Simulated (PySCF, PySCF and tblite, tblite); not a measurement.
# C₄H₈NO₃S−: a path driven as pyramidal inversion, and NMR exchange

Aim: the barrier and rate of pyramidal inversion in C₄H₈NO₃S− (`O=[S@]([O-])OCC1CNC1`), and what it does to NMR lines.

Programs: PySCF 2.14.0 with density-fitted response routines of our own, and tblite 0.8.0. All values are computed, except where a source is named. Atoms count from 0 throughout.

## 1. The molecule as given

17 atoms, charge -1, multiplicity 1; geometry from: force field or distance geometry start.

Bonds of the start (Å): C4–C5 1.52, C4–H10 1.10, C4–H9 1.10, C5–C6 1.54, C5–C8 1.53, C5–H11 1.10, C6–H12 1.11, C6–H13 1.10, C6–N7 1.48, C8–H15 1.08, C8–H16 1.10, N7–C8 1.48, N7–H14 1.03, O0–S1 1.51, O3–C4 1.41, S1–O2 1.50, S1–O3 1.65.

## 2. GFN2-xTB relaxation, start minimum

The job: settings as JSON, then the geometry in Å.

```
{"job": {"xc": "GFN2-xTB", "basis": "xTB", "kind": "relax"}, "charge": -1, "multiplicity": 1}
O      2.636600     0.422500     2.376600
S      3.086300    -0.392100     1.190400
O      3.986100     0.315200     0.213700
O      1.722500    -0.829900     0.364100
C      0.957600     0.188300    -0.238900
C     -0.387600    -0.393600    -0.642400
C     -1.350600    -0.723500     0.508700
N     -2.450400    -0.197800    -0.326800
C     -1.457800     0.623100    -1.052700
H      0.821300     1.035600     0.442900
H      1.485600     0.543700    -1.139200
H     -0.286400    -1.219700    -1.359800
H     -1.200400    -0.150300     1.443400
H     -1.432100    -1.787500     0.763500
H     -3.152900     0.340200     0.191300
H     -1.642600     0.715900    -2.117000
H     -1.342300     1.634400    -0.627600
```

Launch:

```
$ OMP_NUM_THREADS=1 python ens_run.py task.json out
```

One launch serves the whole session.

The program printed:

```text
step      E/eV     max force
  0    -849.55793    3.299
  1    -849.79580    1.611
  2    -849.90236    0.708
  3    -849.92878    0.448
  4    -849.94261    0.364
  5    -849.95326    0.277
  6    -849.96144    0.277
  7    -849.96848    0.235
  8    -849.97595    0.327
  9    -849.98265    0.280
 10    -849.98707    0.155
 11    -849.98978    0.132
 12    -849.99209    0.140
 13    -849.99467    0.177
 14    -849.99744    0.155
 15    -850.00037    0.145
 16    -850.00362    0.194
 17    -850.00733    0.209
 18    -850.01123    0.158
 19    -850.01497    0.173
 20    -850.01865    0.165
 21    -850.02246    0.164
 22    -850.02618    0.171
 23    -850.02948    0.169
 24    -850.03243    0.131
 25    -850.03538    0.130
 26    -850.03829    0.126
 27    -850.04085    0.119
 28    -850.04295    0.122
 29    -850.04483    0.099
 30    -850.04647    0.112
 31    -850.04767    0.104
 32    -850.04853    0.082
 33    -850.04937    0.075
 34    -850.05037    0.090
 35    -850.05131    0.086
 36    -850.05201    0.056
 37    -850.05263    0.056
 38    -850.05327    0.056
 39    -850.05391    0.057
 40    -850.05441    0.049
 41    -850.05477    0.044
 42    -850.05506    0.049
 43    -850.05533    0.035
 44    -850.05555    0.032
 45    -850.05573    0.035
 46    -850.05589    0.035
 47    -850.05609    0.038
 48    -850.05632    0.032
 49    -850.05657    0.045
 50    -850.05684    0.053
 51    -850.05719    0.054
 52    -850.05758    0.060
 53    -850.05798    0.046
 54    -850.05830    0.044
 55    -850.05860    0.042
 56    -850.05889    0.043
 57    -850.05920    0.048
 58    -850.05951    0.043
 59    -850.05983    0.037
 60    -850.06013    0.043
 61    -850.06047    0.050
 62    -850.06090    0.067
 63    -850.06156    0.081
 64    -850.06245    0.077
 65    -850.06344    0.093
 66    -850.06432    0.082
 67    -850.06522    0.110
 68    -850.06613    0.109
 69    -850.06758    0.092
 70    -850.06886    0.095
 71    -850.06991    0.094
 72    -850.07103    0.088
 73    -850.07202    0.079
 74    -850.07269    0.088
 75    -850.07336    0.098
 76    -850.07418    0.075
 77    -850.07591    0.076
 78    -850.07736    0.107
 79    -850.07946    0.167
 80    -850.08174    0.128
 81    -850.08304    0.378
 82    -850.08772    0.105
 83    -850.09062    0.157
 84    -850.08824    0.604
 85    -850.09672    0.127
 86    -850.09915    0.102
 87    -850.09542    0.554
 88    -850.10410    0.087
 89    -850.10615    0.098
 90    -850.10480    0.541
 91    -850.11034    0.061
 92    -850.11158    0.066
 93    -850.11284    0.151
 94    -850.11368    0.057
 95    -850.11418    0.051
 96    -850.11487    0.072
 97    -850.11523    0.061
 98    -850.11555    0.049
 99    -850.11576    0.056
100    -850.11598    0.047
101    -850.11621    0.053
102    -850.11650    0.057
103    -850.11690    0.069
104    -850.11753    0.071
105    -850.11842    0.084
106    -850.11951    0.104
107    -850.12087    0.131
108    -850.12238    0.155
109    -850.12408    0.140
110    -850.12611    0.107
111    -850.12768    0.156
112    -850.12728    0.249
113    -850.12970    0.083
114    -850.13018    0.057
115    -850.13084    0.077
116    -850.13119    0.047
117    -850.13151    0.038
118    -850.13169    0.022
119    -850.13175    0.018
120    -850.13179    0.015
121    -850.13182    0.014
122    -850.13183    0.008
123    -850.13184    0.006
124    -850.13185    0.005
125    -850.13185    0.005
126    -850.13186    0.006
127    -850.13187    0.006
128    -850.13188    0.008
129    -850.13189    0.010
130    -850.13191    0.013
131    -850.13193    0.014
132    -850.13197    0.022
133    -850.13203    0.030
134    -850.13210    0.029
135    -850.13218    0.021
136    -850.13226    0.022
137    -850.13233    0.018
138    -850.13240    0.016
139    -850.13245    0.017
140    -850.13250    0.017
141    -850.13255    0.014
142    -850.13259    0.017
143    -850.13262    0.012
144    -850.13263    0.005
145    -850.13264    0.005
146    -850.13264    0.006
147    -850.13265    0.006
148    -850.13265    0.006
149    -850.13266    0.006
150    -850.13266    0.006
151    -850.13267    0.008
152    -850.13268    0.010
153    -850.13269    0.010
154    -850.13271    0.013
155    -850.13273    0.017
156    -850.13277    0.019
157    -850.13283    0.021
158    -850.13291    0.027
159    -850.13303    0.033
160    -850.13321    0.041
161    -850.13348    0.052
162    -850.13383    0.102
163    -850.13246    0.296
164    -850.13434    0.131
165    -850.13446    0.064
166    -850.13486    0.048
167    -850.13481    0.234
168    -850.13549    0.050
169    -850.13581    0.046
170    -850.13478    0.420
171    -850.13663    0.045
172    -850.13700    0.041
173    -850.12897    0.801
174    -850.13742    0.030
175    -850.13772    0.035
176    -850.13245    0.658
177    -850.13822    0.032
178    -850.13854    0.039
179    -850.13416    0.624
180    -850.13898    0.040
181    -850.13927    0.049
182    -850.13445    0.600
183    -850.13969    0.053
184    -850.13998    0.058
185    -850.13659    0.582
186    -850.14048    0.066
187    -850.14079    0.067
188    -850.13953    0.411
189    -850.14138    0.072
190    -850.14167    0.078
191    -850.14157    0.312
192    -850.14239    0.084
193    -850.14268    0.079
194    -850.14300    0.304
195    -850.14402    0.047
196    -850.14461    0.038
197    -850.13797    0.736
198    -850.14551    0.050
199    -850.14614    0.040
200    -850.13568    0.513
201    -850.14615    0.037
202    -850.14705    0.138
203    -850.14752    0.294
204    -850.14869    0.158
205    -850.15010    0.054
206    -850.15063    0.189
207    -850.15134    0.087
208    -850.15185    0.068
209    -850.15267    0.157
210    -850.15312    0.064
211    -850.15354    0.056
212    -850.15401    0.103
213    -850.15450    0.088
214    -850.15488    0.076
215    -850.15512    0.046
216    -850.15544    0.046
217    -850.15576    0.037
218    -850.15594    0.043
219    -850.15608    0.030
220    -850.15623    0.028
221    -850.15642    0.036
222    -850.15653    0.034
223    -850.15669    0.037
224    -850.15688    0.033
225    -850.15706    0.032
226    -850.15721    0.036
227    -850.15734    0.029
228    -850.15748    0.035
229    -850.15764    0.031
230    -850.15778    0.030
231    -850.15788    0.025
232    -850.15798    0.027
233    -850.15808    0.019
234    -850.15816    0.025
235    -850.15823    0.028
236    -850.15829    0.021
237    -850.15834    0.017
238    -850.15838    0.025
239    -850.15843    0.021
240    -850.15848    0.023
241    -850.15853    0.021
242    -850.15857    0.019
243    -850.15860    0.019
244    -850.15863    0.020
245    -850.15866    0.019
246    -850.15867    0.016
247    -850.15870    0.014
248    -850.15871    0.015
249    -850.15872    0.010
250    -850.15872    0.009
251    -850.15873    0.007
252    -850.15873    0.007
253    -850.15873    0.007
254    -850.15873    0.009
255    -850.15874    0.010
256    -850.15874    0.012
257    -850.15875    0.012
258    -850.15877    0.011
259    -850.15878    0.008
260    -850.15879    0.007
261    -850.15880    0.008
262    -850.15880    0.008
263    -850.15881    0.007
264    -850.15881    0.005
265    -850.15882    0.004
266    -850.15882    0.004
267    -850.15882    0.005
268    -850.15882    0.004
269    -850.15883    0.004
270    -850.15883    0.004
271    -850.15883    0.005
272    -850.15884    0.005
273    -850.15884    0.005
274    -850.15884    0.005
275    -850.15885    0.004
276    -850.15885    0.003
```

Gain 0.601 eV; displacement 0.98 Å root mean square.

## 3. Relaxed scan, inversion

The job: settings as JSON, then the geometry in Å.

```
{"job": {"xc": "GFN2-xTB", "basis": "xTB", "coordinate": [["t", [3, 0, 2, 1], 0.3333333333333333], ["t", [0, 2, 3, 1], 0.3333333333333333], ["t", [2, 3, 0, 1], 0.3333333333333333]], "kind": "drive"}, "charge": -1, "multiplicity": 1}
O      1.551683    -0.826936     2.434744
S      2.526774    -0.256521     1.482798
O      2.374774     1.210318     1.377342
O      1.942720    -0.820839    -0.170563
C      1.070678     0.045216    -0.784489
C     -0.371784    -0.473163    -0.809677
C     -0.985485    -0.690015     0.580272
N     -1.944876     0.419562     0.360609
C     -1.434578     0.615610    -1.009535
H      1.096918     1.015037    -0.253560
H      1.401935     0.230089    -1.825668
H     -0.445416    -1.330540    -1.483146
H     -0.285262    -0.572923     1.408715
H     -1.521543    -1.636240     0.697317
H     -1.735017     1.210877     0.960822
H     -2.211178     0.374049    -1.744669
H     -1.037342     1.610857    -1.231220
```

The program printed:

```text
point  coordinate     E/eV
  0    -34.800     -850.05563
  1    -27.800     -849.71027
  2    -15.600     -849.05887
  3      0.200     -848.79032
  4     15.700     -849.06107
  5     27.400     -849.70287
  6     34.500     -850.03512
  7     40.000     -850.13201
```

The highest point is number 3, 29.2 kcal/mol above the first.

## 4. Nudged elastic band, leg 1

Changed since step 3:

```diff
@@ -1,2 +1,2 @@
-{"job": {"xc": "GFN2-xTB", "basis": "xTB", "coordinate": [["t", [3, 0, 2, 1], 0.3333333333333333], ["t", [0, 2, 3, 1], 0.3333333333333333], ["t", [2, 3, 0, 1], 0.3333333333333333]], "kind": "drive"}, "charge": -1, "multiplicity": 1}
+{"job": {"xc": "GFN2-xTB", "basis": "xTB", "kind": "neb"}, "charge": -1, "multiplicity": 1}
 O      1.551683    -0.826936     2.434744
```

The program printed:

```text
image   E - E0 / eV
  0       0.0000
  1       0.0503
  2       1.8658
  3       6.4967
  4       3.9478
  5       0.0379
  6       0.0255
```

The run did not converge, so its numbers are no properties of the molecule.

## 5. Saddle search, leg 1

The job: settings as JSON, then the geometry in Å.

```
{"job": {"xc": "GFN2-xTB", "basis": "xTB", "kind": "saddle"}, "charge": -1, "multiplicity": 1}
O      3.317801    -0.827757     2.914301
S      2.511406    -0.527175     1.698594
O      1.719129     0.675219     1.929375
O      1.858167    -0.867007    -0.222373
C      1.042637     0.001846    -0.856854
C     -0.435370    -0.437159    -0.855048
C     -1.071596    -0.542503     0.538129
N     -2.120453     0.424577     0.150802
C     -1.470667     0.658369    -1.149767
H      1.092082     1.005302    -0.379699
H      1.342994     0.142884    -1.925432
H     -0.553440    -1.338409    -1.460457
H     -0.402049    -0.216273     1.334602
H     -1.503133    -1.514179     0.796667
H     -2.137244     1.245823     0.748018
H     -2.159436     0.462848    -1.980607
H     -1.030827     1.653594    -1.280252
```

The program printed:

```text
step      E/eV     max force
  0    -848.79032   0.1414
  1    -848.79456   0.0815
  2    -848.79645   0.1469
  3    -848.79567   0.0298
  4    -848.79711   0.0360
  5    -848.79801   0.0411
  6    -848.79832   0.0134
  7    -848.79833   0.0022
lowest wavenumbers (cm-1): -361.6 48.2 60.3 65.3 90.2 137.7
```

Point group C1; 1 imaginary mode, 362i cm⁻¹, carried by S1, O0. It was not shown to link both ends.

## 6. Shieldings, start: PBE0/pcSseg-1

The job: settings as JSON, then the geometry in Å.

```
{"job": {"kind": "nmr", "xc": "PBE0", "basis": "pcSseg-1", "pop": false}, "charge": -1, "multiplicity": 1}
O      1.551683    -0.826936     2.434744
S      2.526774    -0.256521     1.482798
O      2.374774     1.210318     1.377342
O      1.942720    -0.820839    -0.170563
C      1.070678     0.045216    -0.784489
C     -0.371784    -0.473163    -0.809677
C     -0.985485    -0.690015     0.580272
N     -1.944876     0.419562     0.360609
C     -1.434578     0.615610    -1.009535
H      1.096918     1.015037    -0.253560
H      1.401935     0.230089    -1.825668
H     -0.445416    -1.330540    -1.483146
H     -0.285262    -0.572923     1.408715
H     -1.521543    -1.636240     0.697317
H     -1.735017     1.210877     0.960822
H     -2.211178     0.374049    -1.744669
H     -1.037342     1.610857    -1.231220
```

The program printed:

```text
coarse grid: 15248 points
cycle   1  E = -834.7836083758  dE =  1.651e+00  |g| = 1.213e+00  |ddm| = 4.013e+00
cycle   2  E = -834.3539535680  dE =  4.297e-01  |g| = 1.956e+00  |ddm| = 2.599e+00
cycle   3  E = -835.0489387029  dE = -6.950e-01  |g| = 1.933e-01  |ddm| = 1.663e+00
cycle   4  E = -835.0536924829  dE = -4.754e-03  |g| = 1.320e-01  |ddm| = 2.905e-01
cycle   5  E = -835.0567764520  dE = -3.084e-03  |g| = 2.555e-02  |ddm| = 1.160e-01
cycle   6  E = -835.0569001092  dE = -1.237e-04  |g| = 7.944e-03  |ddm| = 2.965e-02
cycle   7  E = -835.0569114238  dE = -1.131e-05  |g| = 3.222e-03  |ddm| = 8.484e-03
cycle   8  E = -835.0569131421  dE = -1.718e-06  |g| = 1.064e-03  |ddm| = 2.973e-03
final grid: 144176 points
cycle   9  E = -835.1433014295  dE = -4.543e-05  |g| = 1.268e-02  |ddm| = 3.736e-02
cycle  10  E = -835.1432701365  dE =  3.129e-05  |g| = 1.801e-02  |ddm| = 2.629e-02
cycle  11  E = -835.1433325565  dE = -6.242e-05  |g| = 2.330e-03  |ddm| = 1.602e-02
cycle  12  E = -835.1433335525  dE = -9.961e-07  |g| = 6.340e-04  |ddm| = 2.245e-03
cycle  13  E = -835.1433336174  dE = -6.486e-08  |g| = 2.315e-04  |ddm| = 6.168e-04
cycle  14  E = -835.1433336273  dE = -9.941e-09  |g| = 5.326e-05  |ddm| = 2.102e-04
cycle  15  E = -835.1433336278  dE = -4.904e-10  |g| = 1.945e-05  |ddm| = 5.677e-05
converged SCF energy = -835.1433336278

GIAO shielding tensors (ppm)
atom      isotropic    diamagn.    paramagn.     s11        s22        s33       span
  0 O       33.904     403.002    -369.098   -103.656     70.170    135.198    238.854
  1 S       -4.825    1049.853   -1054.678   -127.535      9.007    104.052    231.587
  2 O       51.260     403.622    -352.362     -7.460     13.358    147.883    155.344
  3 O      114.988     402.551    -287.564   -108.989    165.703    288.249    397.238
  4 C      128.099     243.745    -115.646     80.447    144.720    159.131     78.684
  5 C      149.204     249.968    -100.764    143.948    145.670    157.994     14.046
  6 C      131.167     247.917    -116.750    109.495    120.693    163.313     53.817
  7 N      242.624     324.093     -81.469    193.478    259.893    274.501     81.023
  8 C      134.952     249.712    -114.760    114.575    125.844    164.437     49.861
  9 H       26.907      31.419      -4.512     23.525     27.316     29.879      6.354
 10 H       28.660      30.741      -2.081     22.364     28.260     35.356     12.992
 11 H       29.558      33.057      -3.499     24.687     29.485     34.503      9.816
 12 H       26.597      31.384      -4.788     21.321     25.027     33.441     12.120
 13 H       28.348      31.544      -3.196     24.432     27.694     32.917      8.485
 14 H       30.962      34.452      -3.490     25.752     28.637     38.497     12.745
 15 H       28.015      30.390      -2.375     24.071     26.756     33.218      9.147
 16 H       28.772      31.903      -3.131     25.913     27.276     33.126      7.213
```

Run time: 25 s. Hardware: 1 thread of Arm Neoverse V2, shared host; peak memory 0.9 GiB.

Key values: HOMO -1.85 eV, LUMO 4.95 eV.

## 7. Shieldings, saddle of leg 1: PBE0/pcSseg-1

The job: settings as JSON, then the geometry in Å.

```
{"job": {"kind": "nmr", "xc": "PBE0", "basis": "pcSseg-1", "pop": false}, "charge": -1, "multiplicity": 1}
O      3.340972    -1.056159     2.858687
S      2.552092    -0.629715     1.669509
O      1.779778     0.561706     2.000581
O      1.907654    -0.800774    -0.276080
C      1.045471     0.069380    -0.843135
C     -0.413415    -0.421884    -0.810600
C     -1.059186    -0.446209     0.581998
N     -2.172080     0.391267     0.090219
C     -1.491732     0.600531    -1.196385
H      1.075977     1.054380    -0.325853
H      1.302571     0.265369    -1.915235
H     -0.490064    -1.371376    -1.343421
H     -0.424466     0.011424     1.342217
H     -1.413884    -1.417277     0.938408
H     -2.310707     1.241629     0.627916
H     -2.136869     0.339024    -2.043013
H     -1.092111     1.608683    -1.355813
```

The program printed:

```text
coarse grid: 15248 points
cycle   1  E = -834.6615114223  dE =  1.644e+00  |g| = 1.302e+00  |ddm| = 4.094e+00
cycle   2  E = -833.5648116480  dE =  1.097e+00  |g| = 2.543e+00  |ddm| = 3.710e+00
cycle   3  E = -834.8874761983  dE = -1.323e+00  |g| = 7.160e-01  |ddm| = 3.095e+00
cycle   4  E = -834.9887742385  dE = -1.013e-01  |g| = 1.359e-01  |ddm| = 7.109e-01
cycle   5  E = -834.9917623963  dE = -2.988e-03  |g| = 6.101e-02  |ddm| = 2.486e-01
cycle   6  E = -834.9925325152  dE = -7.701e-04  |g| = 1.708e-02  |ddm| = 8.425e-02
cycle   7  E = -834.9925638238  dE = -3.131e-05  |g| = 1.268e-02  |ddm| = 1.898e-02
cycle   8  E = -834.9925921638  dE = -2.834e-05  |g| = 3.758e-03  |ddm| = 1.041e-02
cycle   9  E = -834.9925952017  dE = -3.038e-06  |g| = 7.830e-04  |ddm| = 3.831e-03
final grid: 144176 points
cycle  10  E = -835.0796787394  dE = -5.461e-05  |g| = 1.214e-02  |ddm| = 3.940e-02
cycle  11  E = -835.0796462246  dE =  3.251e-05  |g| = 1.773e-02  |ddm| = 2.547e-02
cycle  12  E = -835.0797065753  dE = -6.035e-05  |g| = 3.112e-03  |ddm| = 1.568e-02
cycle  13  E = -835.0797083693  dE = -1.794e-06  |g| = 9.757e-04  |ddm| = 2.655e-03
cycle  14  E = -835.0797085228  dE = -1.535e-07  |g| = 3.521e-04  |ddm| = 8.761e-04
cycle  15  E = -835.0797085472  dE = -2.447e-08  |g| = 9.249e-05  |ddm| = 3.501e-04
cycle  16  E = -835.0797085485  dE = -1.275e-09  |g| = 5.319e-05  |ddm| = 1.384e-04
cycle  17  E = -835.0797085490  dE = -5.386e-10  |g| = 1.326e-05  |ddm| = 5.861e-05
converged SCF energy = -835.0797085490

GIAO shielding tensors (ppm)
atom      isotropic    diamagn.    paramagn.     s11        s22        s33       span
  0 O     -340.477     403.888    -744.366   -751.940   -341.228     71.736    823.676
  1 S     -299.506    1044.993   -1344.499   -756.687   -243.105    101.275    857.962
  2 O     -280.770     403.147    -683.917   -719.677   -319.533    196.900    916.577
  3 O       22.463     406.842    -384.379   -352.581    167.399    252.571    605.152
  4 C      108.175     237.614    -129.439     75.998    100.760    147.768     71.770
  5 C      143.403     247.527    -104.123    132.010    144.433    153.767     21.758
  6 C      129.164     246.431    -117.267    108.470    116.618    162.403     53.933
  7 N      242.829     322.691     -79.861    194.714    262.664    271.110     76.395
  8 C      134.522     249.100    -114.578    110.230    126.136    167.200     56.970
  9 H       26.077      29.585      -3.508     23.304     27.162     27.764      4.459
 10 H       27.143      28.734      -1.591     22.659     27.204     31.566      8.907
 11 H       29.395      31.838      -2.443     26.194     28.692     33.299      7.105
 12 H       27.330      30.914      -3.584     23.757     25.690     32.544      8.787
 13 H       28.257      30.738      -2.481     24.488     27.786     32.495      8.007
 14 H       31.711      33.108      -1.398     25.242     29.559     40.331     15.089
 15 H       28.272      29.712      -1.441     24.610     26.538     33.667      9.057
 16 H       28.436      31.252      -2.816     26.303     27.173     31.832      5.529
```

Run time: 25 s. Hardware: 1 thread of Arm Neoverse V2, shared host; peak memory 0.94 GiB.

Key values: HOMO -1.00 eV, LUMO 2.43 eV.

(Part 1 of 2 ends here.)
